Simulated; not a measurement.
## What each level of theory costs: C4H12Si, SMILES C[Si](C)(C)C, on Neoverse N1 cores, threads left to the program

Program: an electronic-structure code. No other job shared the machine, and each run was timed once from launch to exit. Hardware: an Arm Neoverse N1 node (56 of its 64 cores, memory capped at 64 GiB); a node with eight NVIDIA H100 80GB cards and 96 AMD EPYC 7R13 cores; a node with four NVIDIA GB300 Max-Q cards and 144 Grace (Neoverse V2) cores; a node with four NVIDIA GB200 cards and 144 Grace (Neoverse V2) cores. Times and memory are rounded to two significant figures, and ratios are formed from the unrounded values. A row is a single run, so small differences between rows aren't established. System services beside the runs took up to 5 cores (rounded up). Runs with a thread on every core shared the cores with them. Precision is the program's default, which can work at lower precision in parts of a run. Card memory is the largest of readings taken every 0.4 s, so short peaks can be missed, and it isn't given for runs under about 3 s. It shows what a run took, which needn't be the least that it can run in: the program holds more work at once where threads and free memory allow. The program fits or factors the two-electron integrals of a Gaussian basis by default. It has two schemes, and a run can build a set of factors by either or by both: the log gives each set's size, with a bound on the integrals' error for one scheme and none for the other.

The first rung is HF.

Commands are shown without the flags for output files and display.

```
atoms                                                                   : 17
electrons                                                               : 50
basis                                                                   : cc-pvtz
basis functions                                                         : 322
integral factors (in one run; the count can differ a little by machine) : 1943 (no error bound)
```

Input used:

```yaml
crystal:
  periodic: [false, false, false]
  atoms:
    - { symbol: C, position_ang: [-0.4000, -1.1900, -1.3900] }
    - { symbol: Si, position_ang: [0.0000, 0.0000, 0.0000] }
    - { symbol: C, position_ang: [0.0100, 1.7500, -0.6600] }
    # ... 13 more atoms, left out here ...
    - { symbol: H, position_ang: [1.9400, 0.2800, 1.5200] }
basis:
  gaussian: { orbitals: cc-pvtz }
hamiltonian: { xc: hf }
```

Command for every rung:

```bash
taskset -c 8-63 dft run input.yaml --backend cpu --max-ram 64GiB
```

Lines that stand in the other rungs' inputs in place of, or beside, those above:

```yaml
# PBE
hamiltonian: { xc: pbe }
# r2SCAN
hamiltonian: { xc: r2scan }
# PBE0
hamiltonian: { xc: pbe0 }
# wB97M-V
hamiltonian: { xc: { name: wB97M-V } }
# MP2
correlation: { method: mp2 }
# (no hamiltonian line)
# RPA on PBE0
hamiltonian: { xc: pbe0 }
correlation: { method: rpa }
# CCSD(T)
correlation: { method: ccsd_t }
# (no hamiltonian line)
```

| level | wall time | stage clocks | of them the mean-field stage | outside them | integral factors | SCF iterations | threads | host memory (GiB) |
| --- | --- | --- | --- | --- | --- | --- | --- | --- |
| HF | 0.79 s | 0.71 s |  | 0.078 s | 1943 (no error bound) | 12 | 56 | 0.81 |
| PBE | 1.1 s | 0.98 s |  | 0.096 s | 1651 (no error bound) | 18 | 56 | 0.66 |
| PBE0 | 1.3 s | 1.2 s |  | 0.099 s | 1696 (no error bound) | 16 | 56 | 0.96 |
| MP2 | 1.6 s | 1.5 s | 1.4 s | 0.091 s | 1768 (error up to 1.1e-3 eV) | 14 | 56 | 1.0 |
| r2SCAN | 1.9 s | 1.8 s |  | 0.11 s | 1651 (no error bound) | 17 | 56 | 0.79 |
| RPA on PBE0 | 2.6 s | 2.5 s | 2.0 s | 0.13 s | 1768 (error up to 1.1e-3 eV) | 18 | 56 | 1.2 |
| CCSD(T) | 55 s | 53 s | 1.7 s | 1.4 s | 1768 (error up to 1.1e-3 eV) | 21 | 56 | 13 |

The stage clocks are the program's own, summed: the mean-field stage and the correlated steps. The mean-field stage is one clock over all work up to the reference state: integrals, SCF, tests for a lower state where a run makes them, the wait for a card to open. The correlated steps include the solver's set-up. Outside lie the rest of start-up and exit.

SCF iterations count the mean-field evaluations that the program logged over all starts and steps, those after a first convergence included. Functionals ending in -V hold the non-local VV10 term, a sum over pairs of grid points whose cost follows the grid and not the basis. Correlated methods freeze the cores.

The logs of these runs don't tell the arithmetic, which the program chooses by machine, so the machines needn't compute or store alike. On CPUs coupled cluster can use a molecule's symmetry and on cards it can't; its CPU runs here are of geometries without exact symmetry.

The correlated rungs have a mean-field stage of their own, with their own integral factors and tests, which can cost more than the first rung's, so the added time isn't the cost of correlation alone.

Of the 55 s of CCSD(T), the CCSD cycles take 11 s and (T) 36 s.

The first rung takes only 0.79 s, 0.71 s of it on the stage clocks, in a single run. That is too short to divide by, since fixed costs and noise weigh heavily on it, so no ratios to it are given. The cost of one level against another in a larger system can differ much from what these times suggest.

The same inputs on other machines (1 × H100: dft run input.yaml --backend cuda --devices 1; 1 × GB300: dft run input.yaml --backend cuda --devices 1; 1 × GB200: dft run input.yaml --backend cuda --devices 1). Wall time, with the stage clocks in brackets, then large parts of it, card memory and remarks (warnings on the input's settings that the first machine's log also gives are left out). A blank cell is a run that wasn't made, didn't finish or can't be compared:

| level | 1 × H100 | 1 × GB300 | 1 × GB200 |
| --- | --- | --- | --- |
| CCSD(T) | 3.6 s (2.4 s; mean-field stage 0.96 s; CCSD cycles 0.48 s; (T) 0.60 s; 21 GiB) | 4.0 s (3.2 s; mean-field stage 2.1 s; CCSD cycles 0.46 s; 22 GiB) | 3.4 s (2.6 s; mean-field stage 1.7 s; CCSD cycles 0.35 s; 22 GiB) |
| HF | 1.7 s (0.66 s) | 1.9 s (1.3 s) | 1.6 s (1.0 s) |
| MP2 | 1.9 s (0.82 s; mean-field stage 0.80 s) | 2.2 s (1.6 s; mean-field stage 1.5 s) | 2.0 s (1.3 s; mean-field stage 1.3 s) |
| PBE | 1.9 s (0.82 s) | 2.8 s (2.2 s) | 2.0 s (1.4 s) |
| PBE0 | 2.0 s (0.88 s) | 3.1 s (2.4 s; 2.9 GiB) | 2.1 s (1.5 s) |
| RPA on PBE0 | 2.7 s (1.5 s; mean-field stage 1.2 s) | 3.6 s (2.9 s; mean-field stage 2.7 s; 3.8 GiB) | 2.6 s (1.9 s; mean-field stage 1.8 s) |
| r2SCAN | 2.1 s (0.99 s) | 3.6 s (3.0 s; 3.0 GiB) | 2.3 s (1.6 s) |
| wB97M-V | 2.5 s (1.4 s) | 5.0 s (4.3 s; 3.3 GiB) | 2.7 s (2.0 s) |

On some of these machines the first rung is short, so ratios to it would be rough, and on cards its stage clocks hold the wait for the card to open.

Question: How long does wB97M-V take on Neoverse N1 cores, threads left to the program?

Answer: 2.9 s, against 0.79 s for the first rung, in 15 SCF iterations against 12; peak host memory 1.4 GiB. Its integral factors: 1660 (no error bound) and 460 (error up to 7.0e-6 eV); in the first rung: 1943 (no error bound).
